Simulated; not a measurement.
# BRu3: from a guess to a relaxed structure

Where does this trial cell of BRu3 go when cell and atoms are let free?

Computed with an electronic-structure code (DFT PBE, scalar-relativistic, plane waves, PAW, unless a step's input says otherwise).

## Step 1: The structure to begin with

It takes space group P6/mmm (No. 191, hexagonal). Conventional cell: a = 3.907 Å, b = 3.907 Å, c = 4.134 Å, α = 90.00°, β = 90.00°, γ = 120.00°. B (site symmetry 6/mmm) has 2 Ru at 2.07 Å in its first shell of neighbours. Ru (site symmetry -6m2) is surrounded by 6 Ru at 2.26 Å. Around Ru (site symmetry 6/mmm) lie 2 B at 2.07 Å and 6 Ru at 2.26 Å.

Structure file:

```
CELL_PARAMETERS angstrom
3.90703 0.00000 0.00000
-1.95351 3.38359 0.00000
0.00000 0.00000 4.13449
ATOMIC_POSITIONS crystal
B 0.00000 0.00000 0.00000
Ru 0.33333 0.66667 0.50000
Ru 0.66667 0.33333 0.50000
Ru 0.00000 0.00000 0.50000
```

Recipe of the guess: random cell by space group and Wyckoff sites (P6/mmm, No. 191). The dimensions are guesses.

## Step 2: The guess as it stands, on a coarse mesh

File input.yaml:

```yaml
crystal:
  lattice:
    - [3.90702868, 0.0, 0.0]
    - [-1.95351434, 3.38358609, 0.0]
    - [0.0, 0.0, 4.13448925]
  atoms:
    - { symbol: B, position: [0.0, 0.0, 0.0] }
    - { symbol: Ru, position: [0.33333333, 0.66666667, 0.5] }
    - { symbol: Ru, position: [0.66666667, 0.33333333, 0.5] }
    - { symbol: Ru, position: [0.0, 0.0, 0.5] }
basis:
  ecutwfc: 420
kpoints:
  mp_grid: { grid: [6, 6, 4] }
hamiltonian:
  xc: pbe
scf:
  occupations: { method: gaussian, width: 0.1 }
  lower_state_search: "off"
output:
  forces: true
  stress: true
  eigenvalues: true
```

Run with:

```console
dft run input.yaml --threads 1 --pin off --max-ram 2560MiB --backend cpu --events-out ev --progress --plain --runs-dir out
```

Output (excerpt; [...] marks lines left out):

```text
Warning: RAYON_NUM_THREADS=1 ignored (pool sized by the plan → 1); use --threads N
[...]
Pseudopotentials: kind: paw
Pseudopotential: B, paw, valence charge 3, recommended cutoff 420 eV (normal), B.paw
Pseudopotential: Ru, paw, valence charge 16, recommended cutoff 420 eV (normal), Ru.paw
Functional definition: PBE
[...]
Crystal: 4 atoms, lattice volume = 54.657 Å³
Basis set: ecut = 420 eV, 1105 PW (Γ), exchange–correlation on 54×54×60 points (8 copies of the dense FFT grid, shifted against one another)
Bands: 31, of which v1, the nominal top of the filled ones, is band 26 counted from 1 (25 counted from 0)
Symmetry: 24 space group operations
Space group: P6/mmm (ITA 191), of the structure as read, at distance tolerance 3.8e-5 Å
k-points: 21 of 144
[...]
SCF iter   1: F=—  HF=-17780.221266 eV  |F-HF|=—  |Δ(HF+E_count)|=         —  Δρ=2.39e-2  dr2=4.27e-1  ethr=1.77e-3  ⟨swp⟩=5.9  Hψ=2520  notcnv=0
[...]
SCF iter   8: F=-17780.161722 eV  HF=-17780.161722 eV  |F-HF|=1.62e-9  |Δ(HF+E_count)|=   1.10e-9  Δρ=5.67e-6  dr2=1.74e-8  ethr=1.96e-10  ⟨swp⟩=6.7  Hψ=2731  notcnv=0
[...]
SCF converged after 8 iterations
Free energy (F): -17780.161722 eV
[...]
E sigma→0 (E₀):  -17780.144723 eV
Entropy (-TS):   -0.033998 eV (-8.499 meV/atom)
Fermi energy:    18.381690 eV
[...]
--- Forces (eV/Å), atoms counted from 1 ---
  atom   1  B     -0.00000000     0.00000000     0.00000000
  atom   2  Ru    -0.00000000     0.00000000     0.00000000
  atom   3  Ru     0.00000000     0.00000000    -0.00000000
  atom   4  Ru     0.00000000     0.00000000     0.00000000
[...]
--- Stress (GPa, compression-positive) ---
      141.961589       0.000000       0.000000
        0.000000     141.961589       0.000000
        0.000000       0.000000       2.602851
  P = ⅓ Tr σ = 95.5087 GPa (955.087 kbar)
--- Band table (eV; the first three rows and the last of 21) ---
[...]
```

It took 2.3 s on 1 thread of Intel Xeon Platinum 8259CL at 2.50GHz (Skylake/Cascade Lake), shared host; peak memory 0.35 GiB.

Read-out: pressure 95.5 GPa, largest force 0.00 eV/Å, gap on this mesh none (metal). A cheap, loose relaxation comes first.

## Step 3: Rough relaxation on the coarse mesh

Edit input.yaml of step 2 so:

```diff
@@ -23 +23,6 @@
   eigenvalues: true
+relax:
+  adjacent_minimum: "off"
+  f_tol: 0.04
+  max_steps: 70
+  cell: { stress_tol: 0.4 }
```

Run with:

```console
dft run input.yaml --threads 1 --pin off --max-ram 2560MiB --backend cpu --events-out ev --progress --plain --runs-dir out
```

Output:

```text
Warning: RAYON_NUM_THREADS=1 ignored (pool sized by the plan → 1); use --threads N
Engine: dft, x86_64-unknown-linux-gnu
Pseudopotentials: kind: paw
Pseudopotential: B, paw, valence charge 3, recommended cutoff 420 eV (normal), B.paw
Pseudopotential: Ru, paw, valence charge 16, recommended cutoff 420 eV (normal), Ru.paw
Functional definition: PBE
  parameter kappa = 0.804
  parameter beta = 0.06672455060314922
  exchange = pbe_x(kappa = kappa, mu = beta*pi^2/3)
  correlation = pbe_c(beta = beta)
Crystal: 4 atoms, lattice volume = 54.657 Å³
Basis set: ecut = 420 eV, 1105 PW (Γ), exchange–correlation on 54×54×60 points (8 copies of the dense FFT grid, shifted against one another)
Bands: 31, of which v1, the nominal top of the filled ones, is band 26 counted from 1 (25 counted from 0)
Symmetry: 24 space group operations
Space group: P6/mmm (ITA 191), of the structure as read, at distance tolerance 3.8e-5 Å
k-points: 21 of 144
Non-local potential: B, projectors of the file, l = 0: 2, l = 1: 2, l = 2: 1
Non-local potential: Ru, projectors of the file, l = 0: 3, l = 1: 2, l = 2: 2, l = 3: 1
PAW form: soft (Blöchl's): semilocal exchange-correlation on the pseudo side does not see the compensation charge
PAW one-centre angular grid: B, 110 points (default); XC on 64 Gauss nodes
PAW one-centre angular grid: Ru, 590 points (default); XC on 64 Gauss nodes
Initial density: superposition of atomic densities (neutral atoms: chi_scale 0, normalization atom), corrected by the library's trained network
Initial wavefunctions: pseudopotential atomic-orbital guess
Functional: x = pbe(κ = 0.804, μ = 0.2195149727645171), c = pbe(β = 0.06672455060314922)
SCF iter   1: F=—  HF=-17780.221266 eV  |F-HF|=—  |Δ(HF+E_count)|=         —  Δρ=2.39e-2  dr2=4.27e-1  ethr=1.77e-3  ⟨swp⟩=5.9  Hψ=2520  notcnv=0
preconditioner: auto → LDOS  [metal: Δε(μ)=0.012 eV  Ē_g=5.828 eV  σ=0.100 eV  W_gap=0.07  n_scr=20 (ndim 8)  ℏωp=26.1 eV  f_vac=0.016  D(μ)=6.09/eV (n_scr^D=82)  β→1.0]
SCF iter   2: F=—  HF=-17780.165307 eV  |F-HF|=—  |Δ(HF+E_count)|=   5.60e-2  Δρ=6.72e-3  dr2=3.40e-2  ethr=8.38e-4  ⟨swp⟩=2.0  Hψ=908  notcnv=0  defer=7
preconditioner: auto → Kerker (q_TF=auto, 2.697 Å⁻¹)  [metal: Δε(μ)=0.009 eV  Ē_g=5.825 eV  σ=0.100 eV  W_gap=0.05  n_scr=20 (ndim 8)  ℏωp=26.1 eV  f_vac=0.000  D(μ)=6.82/eV (n_scr^D=84)  β→0.5]
SCF iter   3: F=—  HF=-17780.162966 eV  |F-HF|=—  |Δ(HF+E_count)|=   2.34e-3  Δρ=4.58e-3  dr2=1.16e-2  ethr=6.66e-5  ⟨swp⟩=2.0  Hψ=892  notcnv=0  defer=7
SCF iter   4: F=—  HF=-17780.161848 eV  |F-HF|=—  |Δ(HF+E_count)|=   1.12e-3  Δρ=1.63e-3  dr2=1.38e-3  ethr=2.28e-5  ⟨swp⟩=1.0  Hψ=642  notcnv=0  defer=7
SCF iter   5: F=—  HF=-17780.161700 eV  |F-HF|=—  |Δ(HF+E_count)|=   1.48e-4  Δρ=3.63e-4  dr2=8.35e-5  ethr=2.70e-6  ⟨swp⟩=1.8  Hψ=857  notcnv=0  defer=7
SCF iter   6: F=—  HF=-17780.161722 eV  |F-HF|=—  |Δ(HF+E_count)|=   2.19e-5  Δρ=9.06e-5  dr2=7.81e-6  ethr=1.64e-7  ⟨swp⟩=2.2  Hψ=995  notcnv=0  defer=7
SCF iter   7: F=—  HF=-17780.161722 eV  |F-HF|=—  |Δ(HF+E_count)|=   5.47e-8  Δρ=2.60e-5  dr2=3.82e-7  ethr=1.53e-8  ⟨swp⟩=2.0  Hψ=972  notcnv=0  defer=7
SCF iter   8: F=-17780.161722 eV  HF=-17780.161722 eV  |F-HF|=1.63e-9  |Δ(HF+E_count)|=   1.04e-9  Δρ=5.67e-6  dr2=1.74e-8  ethr=1.96e-10  ⟨swp⟩=6.7  Hψ=2733  notcnv=0
SCF 1 converged in 8 iterations: F = -17780.161722 eV  dr2 = 1.74e-8
relax step   1: F+E_penalty+E_count = -17780.16172228 eV  Δ(F+E_penalty+E_count) = +0.000e0 eV  max|allowed force component| = 5.782e-18 eV/Å  Δτ_max = 0.0000 Å  P = +95.509 GPa  Ω = 54.657 Å³  (8 SCF iters, dr2 threshold 1.00e-7 eV, accepted)
Crystal: 4 atoms, lattice volume = 60.176 Å³
Basis set: ecut = 420 eV, 1177 PW (Γ), exchange–correlation on 54×54×60 points (8 copies of the dense FFT grid, shifted against one another)
Initial density: handed on by an earlier stage of this run
Initial wavefunctions: those handed on with the density
iter 1 solved again at ethr=2.04e-4 eV; its pass at ethr=3.10e-3 eV (dr2=1.04e-1 eV) is discarded
SCF iter   1: F=—  HF=-17783.655895 eV  |F-HF|=—  |Δ(HF+E_count)|=         —  Δρ=1.09e-2  dr2=1.02e-1  ethr=2.04e-4  ⟨swp⟩=1.0  Hψ=3590  notcnv=0
preconditioner: auto → Kerker (q_TF=auto, 2.654 Å⁻¹)  [metal: Δε(μ)=0.053 eV  Ē_g=5.132 eV  σ=0.100 eV  W_gap=0.29  n_scr=20 (ndim 8)  ℏωp=24.9 eV  f_vac=0.008  D(μ)=6.30/eV (n_scr^D=82)]
SCF iter   2: F=—  HF=-17783.646344 eV  |F-HF|=—  |Δ(HF+E_count)|=   9.55e-3  Δρ=5.06e-3  dr2=2.71e-2  ethr=1.99e-4  ⟨swp⟩=1.0  Hψ=651  notcnv=0
SCF iter   3: F=—  HF=-17783.642475 eV  |F-HF|=—  |Δ(HF+E_count)|=   3.87e-3  Δρ=1.24e-3  dr2=2.17e-3  ethr=5.31e-5  ⟨swp⟩=2.7  Hψ=904  notcnv=0
SCF iter   4: F=—  HF=-17783.642119 eV  |F-HF|=—  |Δ(HF+E_count)|=   3.56e-4  Δρ=3.48e-4  dr2=1.28e-4  ethr=4.26e-6  ⟨swp⟩=2.2  Hψ=877  notcnv=0
SCF iter   5: F=—  HF=-17783.642147 eV  |F-HF|=—  |Δ(HF+E_count)|=   2.83e-5  Δρ=1.25e-4  dr2=1.30e-5  ethr=2.52e-7  ⟨swp⟩=2.0  Hψ=909  notcnv=0
SCF iter   6: F=—  HF=-17783.642153 eV  |F-HF|=—  |Δ(HF+E_count)|=   6.21e-6  Δρ=2.82e-5  dr2=5.75e-7  ethr=2.55e-8  ⟨swp⟩=2.0  Hψ=963  notcnv=0
SCF iter   7: F=-17783.642154 eV  HF=-17783.642154 eV  |F-HF|=1.23e-8  |Δ(HF+E_count)|=   2.42e-7  Δρ=7.27e-6  dr2=4.01e-8  ethr=7.84e-10  ⟨swp⟩=5.2  Hψ=2413  notcnv=0
the search or the solves at the SCF's close seem to have found levels that the self-consistency loop had missed (the run counts 2). By its estimate they hold under 1e-12 electrons; where the run keeps them, the occupations were computed again with them
SCF 2 converged in 7 iterations: F = -17783.642154 eV  dr2 = 4.01e-8
relax step   2: F+E_penalty+E_count = -17783.64215367 eV  Δ(F+E_penalty+E_count) = -3.480e0 eV  max|allowed force component| = 1.431e-17 eV/Å  Δτ_max = 0.0000 Å  P = +44.982 GPa  Ω = 60.176 Å³  energy of the carried Pulay correction = -4.112e-3 eV  (7 SCF iters, dr2 threshold 4.00e-7 eV, accepted)
Crystal: 4 atoms, lattice volume = 65.160 Å³
Basis set: ecut = 420 eV, 1267 PW (Γ), exchange–correlation on 54×54×60 points (8 copies of the dense FFT grid, shifted against one another)
iter 1 solved again at ethr=1.05e-4 eV; its pass at ethr=3.10e-3 eV (dr2=5.33e-2 eV) is discarded
SCF iter   1: F=—  HF=-17785.218615 eV  |F-HF|=—  |Δ(HF+E_count)|=         —  Δρ=7.56e-3  dr2=5.19e-2  ethr=1.05e-4  ⟨swp⟩=1.7  Hψ=3417  notcnv=0
preconditioner: auto → Kerker (q_TF=auto, 2.619 Å⁻¹)  [metal: Δε(μ)=0.040 eV  Ē_g=4.553 eV  σ=0.100 eV  W_gap=0.22  n_scr=20 (ndim 8)  ℏωp=23.9 eV  f_vac=0.007  D(μ)=7.43/eV (n_scr^D=94)]
SCF iter   2: F=—  HF=-17785.215841 eV  |F-HF|=—  |Δ(HF+E_count)|=   2.77e-3  Δρ=4.18e-3  dr2=1.82e-2  ethr=1.02e-4  ⟨swp⟩=1.0  Hψ=651  notcnv=0
SCF iter   3: F=—  HF=-17785.213625 eV  |F-HF|=—  |Δ(HF+E_count)|=   2.22e-3  Δρ=8.85e-4  dr2=1.18e-3  ethr=3.57e-5  ⟨swp⟩=1.9  Hψ=702  notcnv=0
SCF iter   4: F=—  HF=-17785.213459 eV  |F-HF|=—  |Δ(HF+E_count)|=   1.66e-4  Δρ=2.89e-4  dr2=1.08e-4  ethr=2.31e-6  ⟨swp⟩=2.4  Hψ=894  notcnv=0
SCF iter   5: F=—  HF=-17785.213571 eV  |F-HF|=—  |Δ(HF+E_count)|=   1.13e-4  Δρ=9.43e-5  dr2=6.17e-6  ethr=2.12e-7  ⟨swp⟩=2.0  Hψ=921  notcnv=0
SCF iter   6: F=-17785.213576 eV  HF=-17785.213576 eV  |F-HF|=1.81e-7  |Δ(HF+E_count)|=   4.13e-6  Δρ=2.02e-5  dr2=1.84e-7  ethr=7.84e-10  ⟨swp⟩=3.6  Hψ=2895  notcnv=0
the search or the solves at the SCF's close seem to have found levels that the self-consistency loop had missed (the run counts 1). By its estimate they hold under 1e-12 electrons; where the run keeps them, the occupations were computed again with them
SCF 3 converged in 6 iterations: F = -17785.213576 eV  dr2 = 1.84e-7
relax step   3: F+E_penalty+E_count = -17785.21357571 eV  Δ(F+E_penalty+E_count) = -1.571e0 eV  max|allowed force component| = 4.626e-17 eV/Å  Δτ_max = 0.0000 Å  P = +14.284 GPa  Ω = 65.160 Å³  energy of the carried Pulay correction = -7.582e-3 eV  (6 SCF iters, dr2 threshold 4.00e-7 eV, accepted)
[... 12 lines left out ...]
relax step   4: F+E_penalty+E_count = -17785.50916508 eV  Δ(F+E_penalty+E_count) = -2.956e-1 eV  max|allowed force component| = 6.939e-18 eV/Å  Δτ_max = 0.0000 Å  P = +4.026 GPa  Ω = 67.136 Å³  energy of the carried Pulay correction = -8.948e-3 eV  (7 SCF iters, dr2 threshold 4.00e-7 eV, accepted)
[... 11 lines left out ...]
relax step   5: F+E_penalty+E_count = -17785.53574254 eV  Δ(F+E_penalty+E_count) = -2.658e-2 eV  max|allowed force component| = 6.476e-17 eV/Å  Δτ_max = 0.0000 Å  P = +2.711 GPa  Ω = 66.119 Å³  energy of the carried Pulay correction = -8.487e-3 eV  (7 SCF iters, dr2 threshold 4.00e-7 eV, accepted)
[... 12 lines left out ...]
relax step   6: F+E_penalty+E_count = -17785.55489546 eV  Δ(F+E_penalty+E_count) = -1.915e-2 eV  max|allowed force component| = 4.626e-17 eV/Å  Δτ_max = 0.0000 Å  P = -0.334 GPa  Ω = 67.856 Å³  energy of the carried Pulay correction = -9.481e-3 eV  (7 SCF iters, dr2 threshold 4.00e-7 eV, accepted)
[... 12 lines left out ...]
relax step   7: F+E_penalty+E_count = -17785.55539656 eV  Δ(F+E_penalty+E_count) = -5.011e-4 eV  max|allowed force component| = 5.435e-17 eV/Å  Δτ_max = 0.0000 Å  P = -0.022 GPa  Ω = 67.662 Å³  energy of the carried Pulay correction = -9.372e-3 eV  (6 SCF iters, dr2 threshold 4.00e-7 eV, accepted)
[... 12 lines left out ...]
relax step   8: F+E_penalty+E_count = -17785.60549432 eV  Δ(F+E_penalty+E_count) = -5.010e-2 eV  max|allowed force component| = 6.823e-17 eV/Å  Δτ_max = 0.0000 Å  P = +1.329 GPa  Ω = 67.662 Å³  stress off target by 1.93e0 GPa  SCF on the basis re-selected at this cell (its energy is not comparable with the rows above)  (7 SCF iters)
[... 13 lines left out ...]
relax step   9: F+E_penalty+E_count = -17785.60821587 eV  Δ(F+E_penalty+E_count) = -2.722e-3 eV  max|allowed force component| = 3.701e-17 eV/Å  Δτ_max = 0.0000 Å  P = +0.158 GPa  Ω = 68.041 Å³  energy of the carried Pulay correction = -2.027e-4 eV  (6 SCF iters, dr2 threshold 4.00e-7 eV, accepted)
iter 1 solved again at ethr=1.32e-7 eV; its pass at ethr=3.10e-3 eV (dr2=6.74e-5 eV) is discarded
SCF iter   1: F=—  HF=-17785.608418 eV  |F-HF|=—  |Δ(HF+E_count)|=         —  Δρ=1.89e-5  dr2=5.30e-8  ethr=1.32e-7  ⟨swp⟩=3.7  Hψ=4263  notcnv=0
preconditioner: auto → Kerker (q_TF=auto, 2.600 Å⁻¹)  [metal: Δε(μ)=0.015 eV  Ē_g=4.199 eV  σ=0.100 eV  W_gap=0.09  n_scr=20 (ndim 8)  ℏωp=23.4 eV  f_vac=0.000  D(μ)=6.97/eV (n_scr^D=94)]
SCF iter   2: F=—  HF=-17785.608400 eV  |F-HF|=—  |Δ(HF+E_count)|=   1.84e-5  Δρ=9.51e-6  dr2=1.00e-8  ethr=1.04e-10  ⟨swp⟩=3.0  Hψ=1260  notcnv=0
iter 3 did not close the SCF: its close was put off for the readings that it lacked (scf_convergence_deferred on its scf_iter line)
SCF iter   3: F=-17785.608400 eV  HF=-17785.608400 eV  |F-HF|=2.73e-10  |Δ(HF+E_count)|=   7.86e-9  Δρ=1.64e-6  dr2=6.34e-10  ethr=1.97e-11  ⟨swp⟩=2.3  Hψ=1140  notcnv=0
iter 4 did not close the SCF: its close was put off for the readings that it lacked (scf_convergence_deferred on its scf_iter line)
SCF iter   4: F=-17785.608400 eV  HF=-17785.608400 eV  |F-HF|=2.55e-11  |Δ(HF+E_count)|=  4.26e-10  Δρ=2.93e-7  dr2=6.49e-11  ethr=1.24e-12  ⟨swp⟩=2.1  Hψ=927  notcnv=0
iter 5 did not close the SCF: its close was put off for the readings that it lacked (scf_convergence_deferred on its scf_iter line)
SCF iter   5: F=-17785.608400 eV  HF=-17785.608400 eV  |F-HF|=0.00e0  |Δ(HF+E_count)|=  2.91e-11  Δρ=1.16e-7  dr2=1.73e-11  ethr=1.00e-12  ⟨swp⟩=1.0  Hψ=651  notcnv=0
iter 6 did not close the SCF: its close was put off for the readings that it lacked (scf_convergence_deferred on its scf_iter line)
SCF iter   6: F=-17785.608400 eV  HF=-17785.608400 eV  |F-HF|=0.00e0  |Δ(HF+E_count)|=  7.28e-12  Δρ=4.04e-8  dr2=1.97e-12  ethr=1.00e-12  ⟨swp⟩=1.0  Hψ=651  notcnv=0
SCF iter   7: F=-17785.608400 eV  HF=-17785.608400 eV  |F-HF|=0.00e0  |Δ(HF+E_count)|=    0.00e0  Δρ=1.24e-8  dr2=2.00e-13  ethr=1.00e-12  ⟨swp⟩=1.2  Hψ=1391  notcnv=0
SCF 10 converged in 7 iterations: F = -17785.608400 eV  dr2 = 2.00e-13
relax step  10: F+E_penalty+E_count = -17785.60839999 eV  Δ(F+E_penalty+E_count) = -1.841e-4 eV  max|allowed force component| = 3.701e-17 eV/Å  Δτ_max = 0.0000 Å  P = +0.151 GPa  Ω = 68.041 Å³  stress off target by 2.19e-1 GPa  SCF on the basis re-selected at this cell (its energy is not comparable with the rows above)  (7 SCF iters)
basis re-selected at this cell: Δ(F+E_penalty+E_count) = -1.841e-4 eV, ΔP = -0.007 GPa vs the last step (what re-selecting the basis moved, of the pressure what is left beyond the Pulay correction that the steps carried, after the strain that the cell walked since its last selection, with what the two solves' SCF thresholds leave and, on support functions, any second-order correction that the steps lacked; it is no measure of the basis error at this ecutwfc). This SCF's stress stands 2.19e-1 GPa from its target on what of the cell is left free (relax.cell.stress_tol is 4.00e-1 GPa) and its largest allowed force component is 3.70e-17 eV/Å (relax.f_tol is 4.00e-2 eV/Å): within both
SCF converged after 7 iterations
Free energy (F): -17785.608400 eV
Harris-Foulkes:  -17785.608400 eV  (|F-HF|=0.00e0)
Internal energy: -17785.573533 eV  (E = F + TS)
E sigma→0 (E₀):  -17785.590966 eV
Entropy (-TS):   -0.034867 eV (-8.717 meV/atom)
Fermi energy:    13.480754 eV
--- Per-component energies (eV) ---
  E_band       = -588.819226
  E_kinetic    = 1580.698655
  E_local      = -6206.345382  (includes V_loc(G=0)·N_el)
  E_nonlocal   = 1048.586174
  E_hartree    = 2202.568929
  E_xc         = -596.669032
  E_vxc        = -746.141391  (∫ρ·V_xc dr)
  E_paw        = -10462.700599  (= ΣΔE_a)
  E_vpaw       = -670.754607  (= ΣTr[D̂ρ^β])
  E_aug_tail   = -0.000563  (compensation charges beyond the density's cutoff)
  E_ewald      = -5351.711715
  E_smearing   = -0.034867  (= −TS)
  E_closure    = -0.000000  (closes the sum)
  Σ components = -17785.608400   (vs F -17785.608400, Δ=0.00e0)
--- Forces (eV/Å), atoms counted from 1 ---
  atom   1  B      0.00000000     0.00000000     0.00000000
  atom   2  Ru     0.00000000    -0.00000000    -0.00000000
  atom   3  Ru     0.00000000     0.00000000     0.00000000
  atom   4  Ru    -0.00000000    -0.00000000     0.00000000
  max |Σ_I F_I| component: 1.39e-17 eV/Å
--- Stress (GPa, compression-positive) ---
        0.218951      -0.000000      -0.000000
       -0.000000       0.218951       0.000000
       -0.000000       0.000000       0.015051
  P = ⅓ Tr σ = 0.1510 GPa (1.510 kbar)
--- Band table (eV; the first three rows and the last of 21) ---
  k-point 0: bands = ["-59.2048", "-58.9933", "-58.9874", "-29.4260", "-29.4260", "-29.3789", "-29.3789", "-29.2462", "-28.9209", "-28.8215", "-28.5868", "-28.5868", "5.4844", "8.0267", "10.9436", "10.9436", "11.0424", "11.0424", "11.2660", "11.2660", "11.4728", "11.4728", "11.5572", "11.5572", "11.7956", "13.1479", "14.3735", "14.4844", "14.4844", "15.5768", "15.5768"]
  k-point 1: bands = ["-59.2048", "-58.9932", "-58.9875", "-29.4258", "-29.4258", "-29.3784", "-29.3784", "-29.2450", "-28.9231", "-28.8238", "-28.5866", "-28.5866", "6.2056", "8.0305", "10.2022", "10.2022", "11.1942", "11.1942", "11.2996", "11.2996", "11.3092", "11.4201", "11.4201", "11.5638", "11.5638", "12.9255", "13.4893", "14.3719", "14.3719", "16.9335", "16.9335"]
  k-point 2: bands = ["-59.2047", "-58.9931", "-58.9876", "-29.4255", "-29.4255", "-29.3779", "-29.3779", "-29.2439", "-28.9253", "-28.8262", "-28.5865", "-28.5865", "7.8662", "8.1364", "8.7264", "9.7765", "9.7765", "11.0975", "11.0975", "11.3474", "11.3474", "11.3997", "11.3997", "11.5700", "11.5700", "13.3862", "13.8757", "14.3105", "14.3105", "17.3606", "18.4824"]
  k-point 20: bands = ["-59.0653", "-59.0653", "-59.0571", "-29.4884", "-29.4537", "-29.4537", "-29.2139", "-28.8914", "-28.8914", "-28.8195", "-28.7787", "-28.7787", "8.1712", "8.6894", "8.7539", "8.7539", "8.8747", "9.1136", "9.1136", "11.9891", "13.0216", "13.0216", "13.4294", "13.4294", "13.7974", "13.8665", "14.7674", "14.7776", "14.7776", "14.8474", "14.8474"]
--- Relaxed structure (8 steps of the walk, 8 accepted, 2 SCFs on fresh bases) ---
  F+E_penalty+E_count = -17785.60839999 eV   max|allowed force component| = 3.701e-17 eV/Å   (the final SCF, on the basis selected at the relaxed cell)
  cell:  # Å, volume = 68.0415 Å³
    - [4.464276020161846, 3.9655355549867365e-34, 7.270148517475684e-34]
    - [-2.232138010080923, 3.8661764429658505, 3.519622679239109e-34]
    - [0.0, 8.742504783208848e-34, 3.942220058769626]
  atoms:
    - { symbol: B, position: [3.236262218460293e-34, -2.853400704953364e-35, -1.9636639881647445e-36] }
    - { symbol: Ru, position: [0.3333333333333333, 0.6666666666666666, 0.5] }
    - { symbol: Ru, position: [0.6666666666666666, 0.3333333333333333, 0.5] }
    - { symbol: Ru, position: [-5.421980865232116e-35, 7.270613224829223e-35, 0.5] }
```

Wall time 27 s (1 thread of Intel Xeon Platinum 8259CL at 2.50GHz (Skylake/Cascade Lake), shared host); peak memory 0.38 GiB.

Step by step:

| step | E - E(step 1) (eV/cell) | largest force component (eV/Å) | pressure (GPa) | volume (Å³) |
| --- | --- | --- | --- | --- |
| 1 | 0.0000 | 0.0000 | 95.51 | 54.66 |
| 2 | -3.4804 | 0.0000 | 44.98 | 60.18 |
| 3 | -5.0519 | 0.0000 | 14.28 | 65.16 |
| 4 | -5.3474 | 0.0000 | 4.03 | 67.14 |
| 5 | -5.3740 | 0.0000 | 2.71 | 66.12 |
| 6 | -5.3932 | 0.0000 | -0.33 | 67.86 |
| 7 | -5.3937 | 0.0000 | -0.02 | 67.66 |
| 8 | -5.4438 | 0.0000 | 1.33 | 67.66 |
| 9 | -5.4465 | 0.0000 | 0.16 | 68.04 |
| 10 | -5.4467 | 0.0000 | 0.15 | 68.04 |

Step 1 is the start. Steps 8, 10 each repeat the geometry before them on a plane-wave basis chosen anew, so the energy can jump there without any move.

|  | before | after | change |
| --- | --- | --- | --- |
| a (Å) | 3.907 | 4.464 | +14.3 % |
| b (Å) | 3.907 | 4.464 | +14.3 % |
| c (Å) | 4.134 | 3.942 | -4.7 % |
| volume (Å³/atom) | 13.66 | 17.01 | +24.5 % |
| shortest distance (Å) | 2.067 | 1.971 | -4.7 % |
| space group (0.01 Å) | P6/mmm | P6/mmm | same |

Forces and stress were held to the start's 24 operations: a distortion of lower symmetry was not tested.

(Part 1 of 2 ends here.)
